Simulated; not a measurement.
# TaSnO3: one candidate structure, part 3 of 3

Aim: relax TaSnO3 from this start, tetragonal perovskite type (P4mm, No. 99), and see where it ends.

DFT r2SCAN, scalar-relativistic, plane waves, PAW. Earlier steps stand in the parts before.

### Step 5. Full relaxation

input.yaml reads:

```yaml
crystal:
  lattice:
    - [3.3263922982, 0.0, 0.0]
    - [0.0, 3.3263922982, 0.0]
    - [0.0, 0.0, 6.9115970781]
  atoms:
    - { symbol: Ta, position: [0.0, 0.0, 0.1743591347] }
    - { symbol: Sn, position: [0.5, 0.5, 0.6858863785] }
    - { symbol: O, position: [0.5, 0.5, 0.9918277102] }
    - { symbol: O, position: [0.0, 0.5, 0.3039633882] }
    - { symbol: O, position: [0.5, 0.0, 0.3039633882] }
basis:
  ecutwfc: 500
kpoints:
  mp_grid: { grid: [12, 12, 6] }
hamiltonian:
  xc: r2scan
scf:
  occupations: { method: gaussian, width: 0.1 }
output:
  forces: true
  stress: true
  eigenvalues: true
relax:
  adjacent_minimum: "off"
  f_tol: 0.01
  max_steps: 80
  cell: { stress_tol: 0.05 }
```

Command:

```console
> dft run input.yaml --threads 1 --pin off --max-ram 2560MiB --backend cpu --events-out ev --progress --plain --runs-dir out
```

What it wrote:

```text
Warning: RAYON_NUM_THREADS=1 ignored (pool sized by the plan → 1); use --threads N
Engine: dft, aarch64-unknown-linux-gnu
Pseudopotentials: kind: paw
Pseudopotential: Ta, paw, valence charge 13, recommended cutoff 500 eV (meta_gga), Ta.paw
Pseudopotential: Sn, paw, valence charge 14, recommended cutoff 500 eV (meta_gga), Sn.paw
Pseudopotential: O, paw, valence charge 6, recommended cutoff 500 eV (meta_gga), O.paw
Functional definition: r2SCAN
  parameter k0 = 0.174
  parameter k1 = 0.065
  parameter a1 = 4.9479
  exchange = r2scan_x(k0 = k0, k1 = k1, a1 = a1)
  correlation = r2scan_c
Crystal: 5 atoms, lattice volume = 76.476 Å³
Basis set: ecut = 500 eV, 1929 PW (Γ), exchange–correlation on 100×100×216 points (64 copies of the dense FFT grid, shifted against one another)
Bands: 28, of which v1, the nominal top of the filled ones, is band 23 counted from 1 (22 counted from 0)
Symmetry: 8 space group operations
Space group: P4mm (ITA 99), of the structure as read, at distance tolerance 4.2e-5 Å
k-points: 112 of 864 (time reversal used)
Non-local potential: Ta, projectors of the file, l = 0: 3, l = 1: 2, l = 2: 2, l = 3: 1
Non-local potential: Sn, projectors of the file, l = 0: 2, l = 1: 2, l = 2: 2, l = 3: 2
Non-local potential: O, projectors of the file, l = 0: 2, l = 1: 2, l = 2: 1
PAW form: soft (Blöchl's): semilocal exchange-correlation on the pseudo side does not see the compensation charge
PAW frozen core: Ta, regenerated for the run's functional (the file was generated under x = pbe(κ = 0.804, μ = 0.2195149727645171), c = pbe(β = 0.06672455060314922))
PAW frozen core: Sn, regenerated for the run's functional (the file was generated under x = pbe(κ = 0.804, μ = 0.2195149727645171), c = pbe(β = 0.06672455060314922))
PAW frozen core: O, regenerated for the run's functional (the file was generated under x = pbe(κ = 0.804, μ = 0.2195149727645171), c = pbe(β = 0.06672455060314922))
PAW one-centre angular grid: Ta, 590 points (default); XC on 160 Gauss nodes
PAW one-centre angular grid: Sn, 590 points (default); XC on 249 of its mesh's 2787 points in the sphere
PAW one-centre angular grid: O, 302 points (default); XC on 160 Gauss nodes
Initial density: superposition of atomic densities (neutral atoms: chi_scale 0, normalization atom), corrected by the library's trained network
Initial wavefunctions: pseudopotential atomic-orbital guess
Functional: x = r2scan, c = r2scan; τ floored in thin density (d = 2e-4 eV/Å³)
SCF iter   1: F=—  HF=-17689.088947 eV  |F-HF|=—  |Δ(HF+E_count)|=         —  Δρ=1.69e-2  dr2=2.87e-1  dr2_τ=3.26e-1  ethr=1.77e-3  ⟨swp⟩=5.9  Hψ=13585  notcnv=0
preconditioner: auto → Kerker (q_TF=auto, 2.498 Å⁻¹)  [metal: Δε(μ)=0.051 eV  Ē_g=14.988 eV  σ=0.100 eV  W_gap=0.28  n_scr=16 (ndim 8)  ℏωp=25.8 eV  f_vac=0.009  D(μ)=0.76/eV (n_scr^D=2)]
SCF iter   2: F=—  HF=-17689.130083 eV  |F-HF|=—  |Δ(HF+E_count)|=   4.11e-2  Δρ=7.77e-3  dr2=5.58e-2  dr2_τ=8.38e-3  ethr=6.38e-4  ⟨swp⟩=2.7  Hψ=5989  notcnv=0  defer=129
SCF iter   3: F=—  HF=-17689.128589 eV  |F-HF|=—  |Δ(HF+E_count)|=   1.49e-3  Δρ=3.82e-3  dr2=2.35e-2  dr2_τ=5.92e-4  ethr=1.24e-4  ⟨swp⟩=1.0  Hψ=3007  notcnv=0  defer=129
SCF iter   4: F=—  HF=-17689.126002 eV  |F-HF|=—  |Δ(HF+E_count)|=   2.59e-3  Δρ=1.85e-3  dr2=3.81e-3  dr2_τ=4.44e-4  ethr=5.21e-5  ⟨swp⟩=2.0  Hψ=3705  notcnv=0  defer=129
SCF iter   5: F=—  HF=-17689.125844 eV  |F-HF|=—  |Δ(HF+E_count)|=   1.58e-4  Δρ=1.14e-3  dr2=7.79e-4  dr2_τ=6.82e-5  ethr=8.46e-6  ⟨swp⟩=2.0  Hψ=3914  notcnv=0  defer=129
SCF iter   6: F=—  HF=-17689.125914 eV  |F-HF|=—  |Δ(HF+E_count)|=   7.00e-5  Δρ=5.23e-4  dr2=4.42e-4  dr2_τ=1.96e-5  ethr=1.73e-6  ⟨swp⟩=2.0  Hψ=4461  notcnv=0  defer=129
SCF iter   7: F=—  HF=-17689.125866 eV  |F-HF|=—  |Δ(HF+E_count)|=   4.78e-5  Δρ=1.89e-4  dr2=6.01e-5  dr2_τ=1.09e-6  ethr=9.83e-7  ⟨swp⟩=1.0  Hψ=3034  notcnv=0  defer=129
SCF iter   8: F=—  HF=-17689.125862 eV  |F-HF|=—  |Δ(HF+E_count)|=   3.90e-6  Δρ=3.75e-5  dr2=4.31e-6  dr2_τ=6.61e-8  ethr=1.34e-7  ⟨swp⟩=1.4  Hψ=3250  notcnv=0  defer=129
SCF iter   9: F=—  HF=-17689.125862 eV  |F-HF|=—  |Δ(HF+E_count)|=   2.45e-8  Δρ=1.68e-5  dr2=9.06e-7  dr2_τ=1.20e-8  ethr=9.59e-9  ⟨swp⟩=2.3  Hψ=4382  notcnv=0  defer=128
SCF iter  10: F=—  HF=-17689.125862 eV  |F-HF|=—  |Δ(HF+E_count)|=   5.42e-8  Δρ=8.63e-6  dr2=1.44e-7  dr2_τ=4.68e-9  ethr=2.01e-9  ⟨swp⟩=2.2  Hψ=4426  notcnv=0  defer=128
SCF iter  11: F=-17689.125862 eV  HF=-17689.125862 eV  |F-HF|=1.26e-8  |Δ(HF+E_count)|=   1.52e-8  Δρ=4.05e-6  dr2=2.18e-8  dr2_τ=1.40e-9  ethr=2.22e-10  ⟨swp⟩=9.8  Hψ=12309  notcnv=0
SCF 1 converged in 11 iterations: F = -17689.125862 eV  dr2 = 2.18e-8
relax step   1: F+E_penalty+E_count = -17689.12586189 eV  Δ(F+E_penalty+E_count) = +0.000e0 eV  max|allowed force component| = 2.197e-2 eV/Å  Δτ_max = 0.0000 Å  P = -0.181 GPa  Ω = 76.476 Å³  (11 SCF iters, dr2 threshold 1.00e-7 eV, accepted)
Crystal: 5 atoms, lattice volume = 76.065 Å³
Basis set: ecut = 500 eV, 1921 PW (Γ), exchange–correlation on 100×100×216 points (64 copies of the dense FFT grid, shifted against one another)
Initial density: handed on by an earlier stage of this run
Initial wavefunctions: those handed on with the density
iter 1 solved again at ethr=5.45e-6 eV; its pass at ethr=3.10e-3 eV (dr2=2.45e-3 eV) is discarded
SCF iter   1: F=—  HF=-17689.122669 eV  |F-HF|=—  |Δ(HF+E_count)|=         —  Δρ=1.56e-3  dr2=2.38e-3  dr2_τ=1.17e-2  ethr=5.45e-6  ⟨swp⟩=2.0  Hψ=16624  notcnv=0
preconditioner: auto → LDOS  [metal: Δε(μ)=0.052 eV  Ē_g=14.862 eV  σ=0.100 eV  W_gap=0.28  n_scr=16 (ndim 8)  ℏωp=25.9 eV  f_vac=0.012  D(μ)=0.97/eV (n_scr^D=2)  β→1.0]
SCF iter   2: F=—  HF=-17689.126379 eV  |F-HF|=—  |Δ(HF+E_count)|=   3.71e-3  Δρ=1.27e-3  dr2=2.52e-3  dr2_τ=1.40e-4  ethr=5.29e-6  ⟨swp⟩=2.3  Hψ=5359  notcnv=0
SCF iter   3: F=—  HF=-17689.125872 eV  |F-HF|=—  |Δ(HF+E_count)|=   5.08e-4  Δρ=3.22e-4  dr2=1.05e-4  dr2_τ=7.59e-6  ethr=5.29e-6  ⟨swp⟩=2.0  Hψ=5117  notcnv=0
SCF iter   4: F=—  HF=-17689.125877 eV  |F-HF|=—  |Δ(HF+E_count)|=   5.24e-6  Δρ=2.82e-4  dr2=7.22e-5  dr2_τ=1.04e-5  ethr=2.34e-7  ⟨swp⟩=2.0  Hψ=5206  notcnv=0
SCF iter   5: F=—  HF=-17689.125861 eV  |F-HF|=—  |Δ(HF+E_count)|=   1.61e-5  Δρ=3.79e-5  dr2=7.91e-7  dr2_τ=1.60e-7  ethr=1.61e-7  ⟨swp⟩=2.1  Hψ=4262  notcnv=0
SCF iter   6: F=—  HF=-17689.125861 eV  |F-HF|=—  |Δ(HF+E_count)|=   1.02e-7  Δρ=1.50e-5  dr2=1.48e-7  dr2_τ=2.65e-8  ethr=1.76e-9  ⟨swp⟩=2.0  Hψ=5212  notcnv=0
SCF iter   7: F=-17689.125861 eV  HF=-17689.125861 eV  |F-HF|=1.42e-8  |Δ(HF+E_count)|=   5.99e-8  Δρ=4.97e-6  dr2=1.39e-8  dr2_τ=1.54e-9  ethr=2.36e-10  ⟨swp⟩=5.3  Hψ=11198  notcnv=0
SCF 2 converged in 7 iterations: F = -17689.125861 eV  dr2 = 1.39e-8
relax step   2: F+E_penalty+E_count = -17689.12586083 eV  Δ(F+E_penalty+E_count) = +1.050e-6 eV  max|allowed force component| = 8.355e-2 eV/Å  Δτ_max = 0.0130 Å  P = +0.122 GPa  Ω = 76.065 Å³  energy of the carried Pulay correction = +1.541e-4 eV  (7 SCF iters, dr2 threshold 1.06e-7 eV, rejected (line search))
Crystal: 5 atoms, lattice volume = 76.267 Å³
iter 1 solved again at ethr=3.09e-6 eV; its pass at ethr=3.10e-3 eV (dr2=1.39e-3 eV) is discarded
SCF iter   1: F=—  HF=-17689.124611 eV  |F-HF|=—  |Δ(HF+E_count)|=         —  Δρ=1.15e-3  dr2=1.36e-3  dr2_τ=5.38e-3  ethr=3.09e-6  ⟨swp⟩=2.5  Hψ=15769  notcnv=0
preconditioner: auto → LDOS  [metal: Δε(μ)=0.035 eV  Ē_g=14.851 eV  σ=0.100 eV  W_gap=0.19  n_scr=16 (ndim 8)  ℏωp=25.9 eV  f_vac=0.013  D(μ)=1.11/eV (n_scr^D=2)  β→1.0]
SCF iter   2: F=—  HF=-17689.126396 eV  |F-HF|=—  |Δ(HF+E_count)|=   1.78e-3  Δρ=8.17e-4  dr2=1.12e-3  dr2_τ=6.49e-5  ethr=3.03e-6  ⟨swp⟩=2.2  Hψ=5266  notcnv=0
SCF iter   3: F=—  HF=-17689.126156 eV  |F-HF|=—  |Δ(HF+E_count)|=   2.39e-4  Δρ=2.29e-4  dr2=5.14e-5  dr2_τ=3.93e-6  ethr=2.49e-6  ⟨swp⟩=2.0  Hψ=5112  notcnv=0
SCF iter   4: F=—  HF=-17689.126164 eV  |F-HF|=—  |Δ(HF+E_count)|=   7.35e-6  Δρ=2.03e-4  dr2=3.93e-5  dr2_τ=5.54e-6  ethr=1.14e-7  ⟨swp⟩=2.0  Hψ=5208  notcnv=0
SCF iter   5: F=—  HF=-17689.126153 eV  |F-HF|=—  |Δ(HF+E_count)|=   1.02e-5  Δρ=2.35e-5  dr2=3.42e-7  dr2_τ=5.45e-8  ethr=8.73e-8  ⟨swp⟩=2.0  Hψ=4098  notcnv=0
SCF iter   6: F=—  HF=-17689.126151 eV  |F-HF|=—  |Δ(HF+E_count)|=   2.32e-6  Δρ=8.54e-6  dr2=4.42e-8  dr2_τ=7.30e-9  ethr=7.59e-10  ⟨swp⟩=2.0  Hψ=5212  notcnv=0
SCF iter   7: F=—  HF=-17689.126151 eV  |F-HF|=—  |Δ(HF+E_count)|=   2.83e-8  Δρ=3.27e-6  dr2=6.36e-9  dr2_τ=1.03e-9  ethr=9.83e-11  ⟨swp⟩=2.0  Hψ=5186  notcnv=0
SCF iter   8: F=—  HF=-17689.126151 eV  |F-HF|=—  |Δ(HF+E_count)|=   4.78e-9  Δρ=8.34e-7  dr2=4.42e-10  dr2_τ=4.12e-11  ethr=1.41e-11  ⟨swp⟩=2.0  Hψ=4386  notcnv=0
SCF iter   9: F=-17689.126151 eV  HF=-17689.126151 eV  |F-HF|=1.09e-11  |Δ(HF+E_count)|=  6.40e-10  Δρ=2.34e-7  dr2=4.81e-11  dr2_τ=2.55e-12  ethr=1.00e-12  ⟨swp⟩=3.7  Hψ=13167  notcnv=0
SCF 3 converged in 9 iterations: F = -17689.126151 eV  dr2 = 4.81e-11
relax step   3: F+E_penalty+E_count = -17689.12615108 eV  Δ(F+E_penalty+E_count) = -2.892e-4 eV  max|allowed force component| = 2.706e-2 eV/Å  Δτ_max = 0.0046 Å  P = -0.026 GPa  Ω = 76.267 Å³  energy of the carried Pulay correction = +7.815e-5 eV  (9 SCF iters, accepted)
[... 10 lines left out ...]
relax step   4: F+E_penalty+E_count = -17689.12616644 eV  Δ(F+E_penalty+E_count) = -1.536e-5 eV  max|allowed force component| = 8.269e-2 eV/Å  Δτ_max = 0.0031 Å  P = -0.200 GPa  Ω = 76.130 Å³  energy of the carried Pulay correction = +1.297e-4 eV  (6 SCF iters, dr2 threshold 4.58e-8 eV, rejected (line search))
[... 12 lines left out ...]
relax step   5: F+E_penalty+E_count = -17689.12624019 eV  Δ(F+E_penalty+E_count) = -8.911e-5 eV  max|allowed force component| = 1.030e-2 eV/Å  Δτ_max = 0.0015 Å  P = -0.028 GPa  Ω = 76.179 Å³  energy of the carried Pulay correction = +1.113e-4 eV  (8 SCF iters, accepted)
[... 11 lines left out ...]
relax step   6: F+E_penalty+E_count = -17689.12630983 eV  Δ(F+E_penalty+E_count) = -6.964e-5 eV  max|allowed force component| = 9.343e-3 eV/Å  Δτ_max = 0.0052 Å  P = -0.014 GPa  Ω = 76.044 Å³  energy of the carried Pulay correction = +1.618e-4 eV  (7 SCF iters, dr2 threshold 6.63e-9 eV, accepted)
Initial wavefunctions: pseudopotential atomic-orbital guess (no wavefunctions were taken with the density)
iter 1 solved again at ethr=1.18e-7 eV; its pass at ethr=3.10e-3 eV (dr2=5.32e-5 eV) is discarded
SCF iter   1: F=—  HF=-17689.126149 eV  |F-HF|=—  |Δ(HF+E_count)|=         —  Δρ=1.53e-5  dr2=1.95e-8  dr2_τ=8.49e-8  ethr=1.18e-7  ⟨swp⟩=3.8  Hψ=22266  notcnv=0
eigensolver tolerance schedule: the retry pair's looser diagonalisation over-reported the residual by 2723.94 of it (diagonalisation noise at 0.12 of the residual, at the tolerance the schedule requests for it); recorded, not acted on — ethr = c·dr2/N_el stays at c = 1.0e-1
preconditioner: auto → LDOS  [metal: Δε(μ)=0.062 eV  Ē_g=14.857 eV  σ=0.100 eV  W_gap=0.32  n_scr=16 (ndim 8)  ℏωp=25.9 eV  f_vac=0.012  D(μ)=1.07/eV (n_scr^D=2)  β→1.0]
SCF iter   2: F=—  HF=-17689.126155 eV  |F-HF|=—  |Δ(HF+E_count)|=   5.23e-6  Δρ=2.20e-6  dr2=3.53e-9  dr2_τ=2.67e-10  ethr=4.34e-11  ⟨swp⟩=2.9  Hψ=6467  notcnv=0
SCF iter   3: F=—  HF=-17689.126155 eV  |F-HF|=—  |Δ(HF+E_count)|=  6.04e-10  Δρ=1.42e-6  dr2=1.74e-9  dr2_τ=1.37e-10  ethr=7.85e-12  ⟨swp⟩=2.1  Hψ=5215  notcnv=0
SCF iter   4: F=—  HF=-17689.126155 eV  |F-HF|=—  |Δ(HF+E_count)|=  4.11e-10  Δρ=5.51e-7  dr2=2.39e-10  dr2_τ=1.78e-11  ethr=3.88e-12  ⟨swp⟩=2.0  Hψ=5078  notcnv=0
SCF iter   5: F=-17689.126155 eV  HF=-17689.126155 eV  |F-HF|=2.55e-11  |Δ(HF+E_count)|=  6.55e-11  Δρ=1.38e-7  dr2=1.35e-11  dr2_τ=1.28e-12  ethr=1.00e-12  ⟨swp⟩=3.7  Hψ=12595  notcnv=0
SCF 7 converged in 5 iterations: F = -17689.126155 eV  dr2 = 1.35e-11
relax step   7: F+E_penalty+E_count = -17689.12615462 eV  Δ(F+E_penalty+E_count) = +1.552e-4 eV  max|allowed force component| = 9.328e-3 eV/Å  Δτ_max = 0.0000 Å  P = -0.012 GPa  Ω = 76.044 Å³  stress off target by 2.08e-2 GPa  SCF on the basis re-selected at this cell (its energy is not comparable with the rows above)  (5 SCF iters)
basis re-selected at this cell: Δ(F+E_penalty+E_count) = +1.552e-4 eV, ΔP = +0.001 GPa vs the last step (what re-selecting the basis moved, of the pressure what is left beyond the Pulay correction that the steps carried, after the strain that the cell walked since its last selection, with what the two solves' SCF thresholds leave and, on support functions, any second-order correction that the steps lacked; it is no measure of the basis error at this ecutwfc). This SCF's stress stands 2.08e-2 GPa from its target on what of the cell is left free (relax.cell.stress_tol is 5.00e-2 GPa) and its largest allowed force component is 9.33e-3 eV/Å (relax.f_tol is 1.00e-2 eV/Å): within both
SCF converged after 5 iterations
Free energy (F): -17689.126155 eV
Harris-Foulkes:  -17689.126155 eV  (|F-HF|=2.55e-11)
Internal energy: -17689.120810 eV  (E = F + TS)
E sigma→0 (E₀):  -17689.123482 eV
Entropy (-TS):   -0.005345 eV (-1.069 meV/atom)
Fermi energy:    9.939528 eV
--- Per-component energies (eV) ---
  E_band       = -349.819595
  E_kinetic    = 1077.651162
  E_local      = -3176.394605  (includes V_loc(G=0)·N_el)
  E_nonlocal   = 125.477726
  E_hartree    = 1409.667505
  E_xc         = -797.461240
  E_vxc        = -640.503387  (∫ρ·V_xc dr)
  E_paw        = -13061.191967  (= ΣΔE_a)
  E_vpaw       = -593.352537  (= ΣTr[D̂ρ^β])
  E_aug_tail   = 0.003166  (compensation charges beyond the density's cutoff)
  E_vtau       = 37.963941  (kinetic-family band-sum trace: ∫τ·v_τ [+ j·A + Jᵃ·Aᵃ] dr)
  E_ewald      = -3266.755774
  E_core_change = -0.116783  (= ΣΔE_core)
  E_smearing   = -0.005345  (= −TS)
  E_closure    = -0.000000  (closes the sum)
  Σ components = -17689.126155   (vs F -17689.126155, Δ=0.00e0)
--- Forces (eV/Å), atoms counted from 1 ---
  atom   1  Ta     0.00000000    -0.00000000    -0.00647285
  atom   2  Sn    -0.00000000    -0.00000000     0.00828625
  atom   3  O      0.00000000     0.00000000    -0.00932398
  atom   4  O      0.00000000    -0.00000000     0.00376444
  atom   5  O     -0.00000000    -0.00000000     0.00376444
  max |Σ_I F_I| component: 1.83e-5 eV/Å
--- Stress (GPa, compression-positive) ---
       -0.020787       0.000000       0.000000
        0.000000      -0.020787       0.000000
        0.000000       0.000000       0.005188
  P = ⅓ Tr σ = -0.0121 GPa (-0.121 kbar)
--- Band table (eV; the first three rows and the last of 112) ---
  k-point 0: bands = ["-61.5329", "-27.6286", "-27.2426", "-27.2426", "-12.3188", "-12.2253", "-12.0291", "-12.0291", "-12.0276", "-10.9093", "-9.3613", "-9.0715", "0.7970", "3.2000", "3.2000", "4.0656", "5.2776", "6.2255", "6.4962", "6.4962", "8.4780", "8.4780", "10.4945", "11.8804", "14.4633", "15.6856", "15.6856", "16.2022"]
  k-point 1: bands = ["-61.5329", "-27.6286", "-27.2425", "-27.2425", "-12.3148", "-12.2253", "-12.0291", "-12.0291", "-12.0276", "-10.9168", "-9.3613", "-9.0696", "0.8960", "3.1987", "3.1987", "3.7028", "5.2775", "6.5025", "6.5025", "6.5859", "8.4718", "8.4718", "10.5388", "11.8804", "13.9674", "15.6845", "15.6845", "16.2623"]
  k-point 2: bands = ["-61.5329", "-27.6286", "-27.2426", "-27.2426", "-12.3065", "-12.2253", "-12.0290", "-12.0290", "-12.0276", "-10.9319", "-9.3613", "-9.0659", "1.1471", "3.0800", "3.1961", "3.1961", "5.2771", "6.5152", "6.5152", "7.1649", "8.4591", "8.4591", "10.6680", "11.8804", "13.1884", "15.6824", "15.6824", "16.3376"]
  k-point 111: bands = ["-61.5137", "-27.6039", "-27.6039", "-27.5273", "-12.2052", "-12.1437", "-12.0803", "-12.0803", "-11.9569", "-9.1576", "-9.1576", "-8.9346", "2.0820", "3.3128", "4.6914", "4.6914", "5.0089", "5.2845", "6.7351", "6.7351", "8.1689", "9.6365", "9.6365", "9.9874", "10.7981", "13.0703", "13.0703", "13.4780"]
--- Relaxed structure (6 steps of the walk, 4 accepted, 1 SCFs on fresh bases) ---
  F+E_penalty+E_count = -17689.12615462 eV   max|allowed force component| = 9.328e-3 eV/Å   (the final SCF, on the basis selected at the relaxed cell)
  cell:  # Å, volume = 76.0443 Å³
    - [3.3231358727005857, 1.886610222602573e-35, -1.2074305424656467e-33]
    - [1.886610222602573e-35, 3.3231358727005857, 0.0]
    - [-2.508806136254618e-33, 0.0, 6.886056587443643]
  atoms:
    - { symbol: Ta, position: [-3.7633999589558803e-35, 1.2868893973670072e-85, 0.17421659296070552] }
    - { symbol: Sn, position: [0.5, 0.5, 0.6842407965283224] }
    - { symbol: O, position: [0.5, 0.5, 0.9917333941228764] }
    - { symbol: O, position: [4.921369177096149e-35, 0.5, 0.30490460809404796] }
    - { symbol: O, position: [0.5, -1.3068239267066355e-69, 0.3049046080940479] }
```

Wall time 6.2 min (1 thread of Arm Neoverse V2, shared host); peak memory 0.61 GiB.

The steps of the relaxation:

```
step  energy from step 1 (eV/cell)  largest force component (eV/Å)  pressure (GPa)  volume (Å³)
   1                        0.0000                          0.0220           -0.18        76.48
   2                        0.0000                          0.0836            0.12        76.06
   3                       -0.0003                          0.0271           -0.03        76.27
   4                       -0.0003                          0.0827           -0.20        76.13
   5                       -0.0004                          0.0103           -0.03        76.18
   6                       -0.0004                          0.0093           -0.01        76.04
   7                       -0.0003                          0.0093           -0.01        76.04
```

Step 1 is the start. Step 7 repeats the geometry before it on a plane-wave basis chosen anew for that cell, so its energy need not be comparable with the rows above. Steps 2, 4 were tried and not accepted.

|  | before | after | change |
| --- | --- | --- | --- |
| a (Å) | 3.326 | 3.323 | -0.1 % |
| b (Å) | 3.326 | 3.323 | -0.1 % |
| c (Å) | 6.912 | 6.886 | -0.4 % |
| volume (Å³/atom) | 15.30 | 15.21 | -0.6 % |
| shortest distance (Å) | 1.889 | 1.890 | 0.0 % |
| space group (0.01 Å) | P4mm | P4mm | same |

Forces and stress were held to the start's 8 operations: a distortion of lower symmetry was not tested.

### Step 6. A run with other settings

input.yaml reads:

```yaml
crystal:
  lattice:
    - [3.3231358727, 0.0, 0.0]
    - [0.0, 3.3231358727, 0.0]
    - [0.0, 0.0, 6.8860565874]
  atoms:
    - { symbol: Ta, position: [0.0, 0.0, 0.174216593] }
    - { symbol: Sn, position: [0.5, 0.5, 0.6842407965] }
    - { symbol: O, position: [0.5, 0.5, 0.9917333941] }
    - { symbol: O, position: [0.0, 0.5, 0.3049046081] }
    - { symbol: O, position: [0.5, 0.0, 0.3049046081] }
basis:
  ecutwfc: 500
kpoints:
  mp_grid: { grid: [12, 12, 6] }
hamiltonian:
  xc: r2scan
scf:
  occupations: { method: gaussian, width: 0.1 }
  mixing: { algorithm: broyden, beta: 1.5, ndim: 1, preconditioner: none }
  max_iter: 100
output:
  forces: true
  eigenvalues: true
  stress: true
```

Command:

```console
> dft run input.yaml --threads 1 --pin off --max-ram 2560MiB --backend cpu --events-out ev --progress --plain --runs-dir out
```

What it wrote:

```text
Error: invalid value for `scf.mixing.beta`: must be finite and in (0, 1]; got 1.5
```

Wall time 0.02 s (1 thread of Arm Neoverse V2, shared host); peak memory 0.03 GiB.

### Step 7. Reading the log

Nothing was computed: the input was turned down at the start. Its message: «invalid value for `scf.mixing.beta`: must be finite and in (0, 1]; got 1.5»

The suspect setting: scf.mixing.beta is 1.5. The number typed is not permitted for that setting.

What to do: delete scf.mixing.beta (the default then holds).

### Step 8. Results

The summary covers parts 1 to 3. Changes of volume or cell count from the first structure of part 1.

Formation energies count from the elements, computed with the same settings in runs not shown here.

| quantity | value |
| --- | --- |
| cell | a = 3.323 Å, b = 3.323 Å, c = 6.886 Å, α = 90.00°, β = 90.00°, γ = 90.00° |
| space group | P4mm (No. 99) |
| volume | 15.21 Å³/atom |
| gap on the mesh | none (metal) |
| formation energy from the elements | -1.643 eV/atom |

What this shows: The space group stayed P4mm, and from the first guess the volume went from 10.84 to 15.21 Å³/atom. With -1.64 eV/atom it lies under the elements, which doesn't yet make it stable against other compounds of them. The runs treat Ta without spin-orbit coupling. A spin-polarised run here lost its starting moments, which speaks against magnetism, though one start doesn't rule it out.
